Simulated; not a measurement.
# EuPd2P2: the cost of one run

Method: DFT PBE, scalar-relativistic, plane waves, PAW.

## (1) The structure to begin with

It takes space group I4/mmm (No. 139, tetragonal). Conventional cell: a = 4.186 Å, b = 4.186 Å, c = 9.882 Å, α = 90.00°, β = 90.00°, γ = 90.00°. Eu (site symmetry 4/mmm) has 8 P at 3.16 Å and 8 Pd at 3.24 Å as nearest neighbours. Around P (site symmetry 4mm) lie 1 P at 2.23 Å and 4 Pd at 2.49 Å and 4 Eu at 3.16 Å. Pd (site symmetry -4m2) is surrounded by 4 P at 2.49 Å.

Structure file:

```
CELL_PARAMETERS angstrom
-2.09305 2.09305 4.94090
2.09305 -2.09305 4.94090
2.09305 2.09305 -4.94090
ATOMIC_POSITIONS crystal
Eu 0.00000 0.00000 0.00000
P 0.38726 0.38726 0.00000
P 0.61274 0.61274 0.00000
Pd 0.25000 0.75000 0.50000
Pd 0.75000 0.25000 0.50000
```

This cell comes from an earlier session at PBE: 17.316 Å³/atom at 0.00 GPa, on a 14×14×14 mesh.

## (2) Ferromagnetic, larger cell

The input, input.yaml:

```yaml
crystal:
  lattice:
    - [4.186103643, 0.0, 0.0]
    - [0.0, 4.186103643, 0.0]
    - [0.0, 0.0, 9.8817913087]
  atoms:
    - { symbol: Eu, position: [0.0, 0.0, 0.0], spin: 7.0 }
    - { symbol: P, position: [0.0, 0.0, 0.3872586515] }
    - { symbol: P, position: [0.0, 0.0, 0.6127413485] }
    - { symbol: Pd, position: [0.5, 0.0, 0.25] }
    - { symbol: Pd, position: [0.0, 0.5, 0.25] }
    - { symbol: Eu, position: [0.5, 0.5, 0.5], spin: 7.0 }
    - { symbol: P, position: [0.5, 0.5, 0.8872586515] }
    - { symbol: P, position: [0.5, 0.5, 1.1127413485] }
    - { symbol: Pd, position: [1.0, 0.5, 0.75] }
    - { symbol: Pd, position: [0.5, 1.0, 0.75] }
basis:
  ecutwfc: 420
  ecutrho_ratio: 4
kpoints:
  mp_grid: { grid: [8, 8, 4] }
hamiltonian:
  xc: pbe
scf:
  occupations: { method: gaussian, width: 0.05 }
  lower_state_search: "off"
output:
  forces: true
  stress: true
  eigenvalues: true
  populations: true
magnetization:
  spin_polarized: true
```

Command:

```sh
> dft run input.yaml --threads 4 --pin off --max-ram 10240MiB --backend cpu --events-out ev --progress --plain --runs-dir out
```

Q: Estimate wall time and peak memory on 4 threads of Arm Neoverse V1, shared host.

About 51 s, with a peak of 1.2 GiB.
